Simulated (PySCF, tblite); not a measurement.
# C3H2Cl4GeO: geometry, infrared bands and NMR shifts

What infrared bands and NMR shifts should C3H2Cl4GeO (`O=C=[C](Cl)[GeH2][C](Cl)(Cl)Cl`) show?

Programs: tblite 0.8.0 and PySCF 2.14.0, with density-fitted response routines of our own. Each step states its level of theory. These are calculated values for one molecule in the gas phase, unless marked as measured. Atoms are numbered from 0 throughout.

### Step 1. The molecule as given

11 atoms, charge 0, multiplicity 1; geometry from: force field or distance geometry start.

Bonds of the start (Å): O0–C1 1.24, C1–C2 1.32, C2–Cl3 1.75, C2–Ge4 1.91, Ge4–C5 1.94, C5–Cl6 1.77, C5–Cl7 1.76, C5–Cl8 1.79, Ge4–H9 1.57, Ge4–H10 1.54.

### Step 2. Geometry optimisation with GFN2-xTB

Job settings and geometry (Å):

```
{"job": {"kind": "relax", "xc": "GFN2-xTB", "basis": "xTB"}, "charge": 0, "multiplicity": 1}
O     -1.725400     2.393900     0.802300
C     -1.634200     1.168600     0.620800
C     -1.530000    -0.133800     0.441400
Cl    -2.833400    -1.220800     0.870600
Ge     0.033600    -0.902600    -0.339900
C      1.550400     0.305200    -0.265800
Cl     0.988600     1.954200     0.058100
Cl     2.454600     0.177000    -1.772000
Cl     2.583200    -0.296700     1.067400
H     -0.280800    -1.202400    -1.848200
H      0.398700    -2.239900     0.339500
```

Started as:

```console
$ OMP_NUM_THREADS=1 python probes_run.py task.json out
```

The driver reads the jobs from task.json and runs them one after another.

What it wrote:

```text
step      E/eV     max force
  0    -858.86349    6.363
  1    -858.79571   13.099
  2    -859.25675    2.786
  3    -859.30149    0.605
  4    -859.32472    0.799
  5    -859.33879    0.768
  6    -859.35399    0.282
  7    -859.35957    0.235
  8    -859.36630    0.367
  9    -859.37153    0.309
 10    -859.37686    0.191
 11    -859.38123    0.179
 12    -859.38529    0.262
 13    -859.38884    0.236
 14    -859.39199    0.185
 15    -859.39461    0.133
 16    -859.39649    0.155
 17    -859.39777    0.158
 18    -859.39884    0.101
 19    -859.39993    0.108
 20    -859.40114    0.118
 21    -859.40239    0.141
 22    -859.40337    0.129
 23    -859.40395    0.078
 24    -859.40428    0.049
 25    -859.40452    0.044
 26    -859.40472    0.033
 27    -859.40487    0.034
 28    -859.40503    0.043
 29    -859.40529    0.058
 30    -859.40574    0.094
 31    -859.40640    0.112
 32    -859.40708    0.088
 33    -859.40763    0.075
 34    -859.40816    0.067
 35    -859.40892    0.104
 36    -859.41025    0.160
 37    -859.41230    0.172
 38    -859.41447    0.148
 39    -859.41604    0.103
 40    -859.41699    0.086
 41    -859.41795    0.129
 42    -859.41918    0.132
 43    -859.42087    0.098
 44    -859.42199    0.069
 45    -859.42246    0.090
 46    -859.42334    0.107
 47    -859.42479    0.138
 48    -859.42712    0.232
 49    -859.43077    0.333
 50    -859.43487    0.281
 51    -859.43902    0.150
 52    -859.44053    0.159
 53    -859.44171    0.111
 54    -859.44272    0.134
 55    -859.44578    0.172
 56    -859.44896    0.158
 57    -859.45249    0.197
 58    -859.45159    0.275
 59    -859.45578    0.136
 60    -859.45656    0.059
 61    -859.45698    0.058
 62    -859.45766    0.088
 63    -859.45812    0.068
 64    -859.45919    0.074
 65    -859.45998    0.070
 66    -859.46055    0.060
 67    -859.46098    0.107
 68    -859.46139    0.085
 69    -859.46187    0.068
 70    -859.46239    0.070
 71    -859.46278    0.041
 72    -859.46293    0.018
 73    -859.46299    0.011
 74    -859.46300    0.013
 75    -859.46302    0.014
 76    -859.46304    0.017
 77    -859.46307    0.015
 78    -859.46310    0.014
 79    -859.46313    0.016
 80    -859.46317    0.020
 81    -859.46321    0.021
 82    -859.46325    0.020
 83    -859.46329    0.018
 84    -859.46334    0.016
 85    -859.46338    0.016
 86    -859.46340    0.012
 87    -859.46342    0.009
```

The steps of the relaxation: (not every step is listed) (the energy doesn't fall at every step)

```
step  energy from step 0 (eV)  largest force (eV/Å)
   0                   0.0000                6.3633
   1                   0.0678               13.0990
   2                  -0.3933                2.7857
   3                  -0.4380                0.6053
   4                  -0.4612                0.7992
   5                  -0.4753                0.7681
   6                  -0.4905                0.2817
   7                  -0.4961                0.2353
   8                  -0.5028                0.3668
  15                  -0.5311                0.1329
  22                  -0.5399                0.1291
  29                  -0.5418                0.0584
  36                  -0.5468                0.1600
  43                  -0.5574                0.0979
  50                  -0.5714                0.2806
  57                  -0.5890                0.1969
  64                  -0.5957                0.0736
  71                  -0.5993                0.0411
  78                  -0.5996                0.0139
  82                  -0.5998                0.0200
  83                  -0.5998                0.0185
  84                  -0.5999                0.0164
  85                  -0.5999                0.0163
  86                  -0.5999                0.0122
  87                  -0.5999                0.0088
```

Distances of close pairs at the start and the end, largest changes first:

```
   bond  before (Å)  after (Å)  change (Å)
  O0–C1       1.242      1.159      -0.083
 Ge4–H9       1.570      1.500      -0.070
 Ge4–C5       1.940      2.000      +0.060
Ge4–H10       1.544      1.501      -0.043
 C2–Ge4       1.910      1.944      +0.035
 C5–Cl8       1.791      1.764      -0.026
  C1–C2       1.319      1.295      -0.024
 C5–Cl6       1.772      1.764      -0.008
```

The final coordinates are the input of the step that follows.

### Step 3. Vibrational analysis with GFN2-xTB

Job settings and geometry (Å):

```
{"job": {"kind": "ir", "xc": "GFN2-xTB", "basis": "xTB"}, "charge": 0, "multiplicity": 1}
O     -1.476000     2.032025     1.685205
C     -1.548759     1.019679     1.126490
C     -1.525596    -0.095904     0.470191
Cl    -2.915950    -1.143818     0.326186
Ge    -0.029072    -0.903329    -0.472445
C      1.544137     0.327848    -0.378165
Cl     1.126952     1.879090    -1.106623
Cl     2.889781    -0.396555    -1.258675
Cl     2.003494     0.573787     1.307305
H     -0.406686    -1.090918    -1.911709
H      0.343122    -2.199235     0.186276
```

What it wrote:

```text
mode    cm-1     km/mol
  1      17.5      0.01
  2      28.3      0.65
  3      37.2      0.35
  4      85.5      0.68
  5      99.3      0.05
  6     115.4      1.64
  7     144.5      2.41
  8     153.9      1.79
  9     209.6     18.30
 10     235.2      5.63
 11     246.0      3.89
 12     392.6      3.82
 13     398.4     19.52
 14     416.0     24.39
 15     442.6     31.88
 16     522.5     13.35
 17     568.3      9.68
 18     636.5     72.44
 19     676.3    110.29
 20     677.5      6.09
 21     760.5     20.56
 22     786.9    106.19
 23     811.1    130.18
 24    1343.5      3.61
 25    1977.6     70.59
 26    2028.1    243.72
 27    2255.6    899.47
```

Which atoms move in the most intense modes:

```
cm⁻¹  km/mol                                atoms
 443    31.9                    H10 40 %, H9 40 %
 636    72.4           C5 44 %, H9 22 %, H10 21 %
 676   110.3           C5 41 %, H9 31 %, H10 20 %
 787   106.2  H9 33 %, H10 33 %, C2 15 %, C5 13 %
 811   130.2           C2 58 %, H9 12 %, H10 12 %
1978    70.6                    H10 56 %, H9 43 %
2028   243.7                    H9 56 %, H10 42 %
2256   899.5                     C1 70 %, O0 21 %
```

### Step 4. NMR shieldings: PBE0/pcSseg-1

Settings changed since step 3:

```diff
@@ -1,2 +1,2 @@
-{"job": {"kind": "ir", "xc": "GFN2-xTB", "basis": "xTB"}, "charge": 0, "multiplicity": 1}
+{"job": {"kind": "nmr", "xc": "PBE0", "basis": "pcSseg-1"}, "charge": 0, "multiplicity": 1}
 O     -1.476000     2.032025     1.685205
```

Level: GIAO PBE0/pcSseg-1 NMR shielding, non-relativistic, gas phase.

What it wrote:

```text
coarse grid: 58344 points
cycle   1  E = -4106.9128977753  dE =  8.440e-01  |g| = 1.156e+00  |ddm| = 3.763e+00
cycle   2  E = -4106.3423872043  dE =  5.705e-01  |g| = 2.027e+00  |ddm| = 2.229e+00
cycle   3  E = -4107.0542001931  dE = -7.118e-01  |g| = 4.599e-01  |ddm| = 1.782e+00
cycle   4  E = -4107.0894104900  dE = -3.521e-02  |g| = 1.229e-01  |ddm| = 3.735e-01
cycle   5  E = -4107.0914654491  dE = -2.055e-03  |g| = 6.108e-02  |ddm| = 1.340e-01
cycle   6  E = -4107.0923080524  dE = -8.426e-04  |g| = 8.839e-03  |ddm| = 5.559e-02
cycle   7  E = -4107.0923205393  dE = -1.249e-05  |g| = 3.263e-03  |ddm| = 8.635e-03
cycle   8  E = -4107.0923229297  dE = -2.390e-06  |g| = 8.927e-04  |ddm| = 3.467e-03
final grid: 115600 points
cycle   9  E = -4107.0923569937  dE =  1.638e-07  |g| = 1.313e-03  |ddm| = 2.105e-03
cycle  10  E = -4107.0923564289  dE =  5.648e-07  |g| = 2.113e-03  |ddm| = 2.598e-03
cycle  11  E = -4107.0923573551  dE = -9.262e-07  |g| = 1.486e-04  |ddm| = 1.570e-03
cycle  12  E = -4107.0923573594  dE = -4.255e-09  |g| = 4.728e-05  |ddm| = 1.436e-04
cycle  13  E = -4107.0923573599  dE = -4.675e-10  |g| = 1.042e-05  |ddm| = 4.417e-05
converged SCF energy = -4107.0923573599

GIAO shielding tensors (ppm)
atom      isotropic    diamagn.    paramagn.     s11        s22        s33       span
  0 O      -64.877     399.990    -464.867   -229.512   -101.070    135.952    365.465
  1 C       -8.725     258.724    -267.449    -94.812    -55.900    124.537    219.349
  2 C      153.240     258.916    -105.676    108.644    156.057    195.021     86.377
  3 Cl     947.258    1142.749    -195.491    824.538    938.976   1078.260    253.723
  4 Ge    1397.097    2751.041   -1353.944   1289.604   1428.960   1472.727    183.124
  5 C       80.367     245.987    -165.620     57.993     91.033     92.076     34.083
  6 Cl     518.801    1145.864    -627.063    179.323    453.427    923.652    744.328
  7 Cl     527.953    1144.894    -616.941    181.369    465.531    936.959    755.590
  8 Cl     518.750    1145.910    -627.161    179.852    452.716    923.680    743.828
  9 H       26.755      26.545       0.210     19.896     22.815     37.552     17.656
 10 H       26.708      26.530       0.179     19.872     22.678     37.576     17.704
```

It took 53 s on 1 thread of Arm Neoverse V2, shared host; peak memory 0.94 GiB.

The references, computed at this level on geometries of the same kind, shield at (ppm): 1H TMS 31.72, 13C TMS 186.9, 17O H2O 336.1, 73Ge GeMe4 1331, 35Cl HCl 950. Their shielding less the atom's gives the shift. The references are single molecules in the gas phase, so shifts against H2O, NH3, PH3, H3PO4 or CFCl3 are not on the usual liquid scales and can be off by tens of ppm. Atoms listed in one row are averaged.

```
        atoms                                         environment  σ (ppm)  δ (ppm)
           C1                          central carbon of a ketene     -8.7    195.6
           C5  fully substituted sp3 carbon bonded to 3 Cl and Ge     80.4    106.6
           C2                         terminal carbon of a ketene    153.2     33.7
      H9, H10               hydrogen on a germanium bonded to 2 C    26.73     4.99
           O0                                     carbonyl oxygen    -64.9    401.0
Cl6, Cl7, Cl8                                chlorine bonded to C      522      428
          Cl3                                chlorine bonded to C      947        3
          Ge4                        germanium bonded to 2 C, 2 H     1397      -66
```

The run also stored atomic charges by several schemes (e):

```
        atoms  Mulliken    IAO  Hirshfeld  ESP fit
           O0     -0.24  -0.26      -0.12    -0.32
           C1      0.51   0.45       0.18     0.68
           C2     -0.68  -0.49      -0.16    -0.57
          Cl3     -0.04   0.01      -0.01     0.03
          Ge4      0.79   0.72       0.31     0.33
           C5     -0.59  -0.24       0.00    -0.58
Cl6, Cl7, Cl8      0.05  -0.02      -0.03     0.11
```

Mayer bond orders: O0–C1 2.17, C1–C2 1.67, C2–Cl3 1.03, C2–Ge4 0.71, Ge4–C5 0.65, C5–Cl6 1.02, C5–Cl7 1.01, C5–Cl8 1.01.

### Step 5. Results

| quantity | value |
| --- | --- |
| strongest single infrared mode (GFN2-xTB) | 2256 cm⁻¹, 899 km/mol |
| zero-point energy (GFN2-xTB) | 23.0 kcal/mol |
| 13C shifts against TMS (PBE0/pcSseg-1) | 195.6, 106.6, 33.7 ppm |
| 1H shifts against TMS (PBE0/pcSseg-1, means over atoms taken as alike) | 4.99 ppm |
| 17O shifts against H2O (PBE0/pcSseg-1) | 401.0 ppm |
| 35Cl shifts against HCl (PBE0/pcSseg-1, means over atoms taken as alike) | 428, 3 ppm |
| 73Ge shifts against GeMe4 (PBE0/pcSseg-1) | -66 ppm |

The optimisation took 87 steps and gained 0.600 eV; among the close pairs (by a distance rule), O0–C1 changed most, from 1.242 to 1.159 Å. No mode is imaginary among the 27: a minimum at this level. The strongest single mode, at 2256 cm⁻¹, moves mainly C1. GFN2-xTB is a fitted tight-binding method: band positions and strengths are rough. Its intensities can rank the bands wrongly. C5 stands next to heavy halogen, whose spin-orbit shielding this run leaves out, so the computed shift lies too far downfield, most of all for carbon beside Br or I. At PBE0/pcSseg-1: Shielding is most anisotropic at Cl6, Cl7, Cl8 (span 748 ppm, paramagnetic term -624 ppm). Spin-orbit coupling is left out, which matters for shieldings and couplings at and beside the heavy atoms.
